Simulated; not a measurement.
# TiSn2: one candidate structure, part 3 of 3

Aim: relax TiSn2 from this start, TbCd2 type (P6/mmm, No. 191), and see where it ends.

DFT PBE, scalar-relativistic, plane waves, PAW.

### Step 4. The relaxation

The input, input.yaml:

```yaml
crystal:
  lattice:
    - [5.1575146993, 0.0, 0.0]
    - [-2.5787573497, 4.46653875, 0.0]
    - [0.0, 0.0, 2.8992519383]
  atoms:
    - { symbol: Ti, position: [0.0, 0.0, 0.0] }
    - { symbol: Sn, position: [0.3333333333, 0.6666666667, 0.5] }
    - { symbol: Sn, position: [0.6666666667, 0.3333333333, 0.5] }
basis:
  ecutwfc: 420
kpoints:
  mp_grid: { grid: [12, 12, 16] }
hamiltonian:
  xc: pbe
scf:
  occupations: { method: gaussian, width: 0.1 }
output:
  forces: true
  stress: true
  eigenvalues: true
relax:
  adjacent_minimum: "off"
  f_tol: 0.01
  max_steps: 80
  cell: { stress_tol: 0.05 }
```

Command:

```
dft run input.yaml --threads 1 --pin off --max-ram 2560MiB --backend cpu --events-out ev --progress --plain --runs-dir out
```

The program printed, shortened:

```text
Warning: RAYON_NUM_THREADS=1 ignored (pool sized by the plan → 1); use --threads N
[...]
Pseudopotentials: kind: paw
Pseudopotential: Ti, paw, valence charge 12, recommended cutoff 420 eV (normal), Ti.paw
Pseudopotential: Sn, paw, valence charge 14, recommended cutoff 420 eV (normal), Sn.paw
Functional definition: PBE
[...]
Crystal: 3 atoms, lattice volume = 66.788 Å³
[...]
  cell:  # Å, volume = 67.1927 Å³
    - [5.1528635830566465, 2.884145353552989e-11, -3.726677336188515e-30]
    - [-2.576431791553301, 4.462510765148341, -5.766249491292302e-19]
    - [4.58746406019704e-35, -3.7429004762203883e-19, 2.922094352992469]
  atoms:
    - { symbol: Ti, position: [9.36857216468592e-36, 3.533368188784396e-35, -1.1591269220898192e-69] }
    - { symbol: Sn, position: [0.3333333333333332, 0.6666666666666664, 0.4999999999999999] }
    - { symbol: Sn, position: [0.6666666666666665, 0.3333333333333332, 0.4999999999999999] }
```

Wall time 55 s (1 thread of Arm Neoverse V2, shared host); peak memory 0.51 GiB.

Relaxation path:

```
step  energy from step 1 (eV/cell)  largest force component (eV/Å)  pressure (GPa)  volume (Å³)
   1                        0.0000                          0.0000            0.50        66.79
   2                       -0.0015                          0.0000           -0.33        67.48
   3                       -0.0022                          0.0000           -0.01        67.19
   4                       -0.0023                          0.0000           -0.01        67.19
```

Step 1 is the start. Step 4 repeats the geometry before it on a plane-wave basis chosen anew for that cell, so its energy need not be comparable with the rows above.

|  | before | after | change |
| --- | --- | --- | --- |
| a (Å) | 5.158 | 5.153 | -0.1 % |
| b (Å) | 5.158 | 5.153 | -0.1 % |
| c (Å) | 2.899 | 2.922 | +0.8 % |
| volume (Å³/atom) | 22.26 | 22.40 | +0.6 % |
| shortest distance (Å) | 2.899 | 2.922 | +0.8 % |
| space group (0.01 Å) | P6/mmm | P6/mmm | same |

The run keeps the 24 symmetry operations of the start, so it could not have lowered the symmetry.

### Step 5. Changing settings: ecutrho_ratio 6, scf.algorithm direct_min

Edit input.yaml of step 4 so:

```diff
@@ -11,2 +11,3 @@
   ecutwfc: 420
+  ecutrho_ratio: 6
 kpoints:
@@ -17,6 +18,7 @@
   occupations: { method: gaussian, width: 0.1 }
+  algorithm: direct_min
 output:
   forces: true
+  eigenvalues: true
   stress: true
-  eigenvalues: true
 relax:
```

Command:

```
dft run input.yaml --threads 1 --pin off --max-ram 2560MiB --backend cpu --events-out ev --progress --plain --runs-dir out
```

The program printed, shortened:

```text
Warning: RAYON_NUM_THREADS=1 ignored (pool sized by the plan → 1); use --threads N
[...]
[... 4 set-up lines as earlier in the session ...]
[...]
Crystal: 3 atoms, lattice volume = 66.788 Å³
[...]
  cell:  # Å, volume = 67.1926 Å³
    - [5.152866458736155, 2.88414698034746e-11, -3.7264433612095626e-30]
    - [-2.5764332293930554, 4.462513255559848, -5.765003604245838e-19]
    - [-2.7524784361182245e-34, -3.7420917649035194e-19, 2.9220883659199135]
  atoms:
    - { symbol: Ti, position: [-9.226372170285077e-35, 3.9525813637913226e-35, -1.1591269220898192e-69] }
    - { symbol: Sn, position: [0.3333333333333333, 0.6666666666666666, 0.5] }
    - { symbol: Sn, position: [0.6666666666666665, 0.3333333333333333, 0.5] }
```

Wall time 2.7 min (1 thread of Arm Neoverse V2, shared host); peak memory 0.9 GiB.

```csv
run,ending,energy change,pressure (GPa),gap (eV),force (eV/Å),cycles,time
step 4,converged,0,0.0,0.00,0.00,-,55 s
variant,converged,0.0 meV/atom,0.0,0.00,0.00,-,2.7 min
```

Changing the numerical grids and solver leaves the energy as it was (0.0 meV/atom). Cost: 2.7 min against 55 s.

### Step 6. Results

What follows sums up all 3 parts. Changes of volume or cell count from the first structure of part 1.

Formation energies count from the elements, computed with the same settings in runs not shown here.

```
                          quantity                                                                       value
                              cell  a = 5.153 Å, b = 5.153 Å, c = 2.922 Å, α = 90.00°, β = 90.00°, γ = 120.00°
                       space group                                                            P6/mmm (No. 191)
                            volume                                                               22.40 Å³/atom
                   gap on the mesh                                                                none (metal)
formation energy from the elements                                                              +0.120 eV/atom
```

**Reading.** The space group stayed P6/mmm, and from the first guess the volume went from 20.36 to 22.40 Å³/atom. The formation energy of +0.12 eV/atom is positive, so the elements lie lower than this structure; another structure of the compound can lie lower.
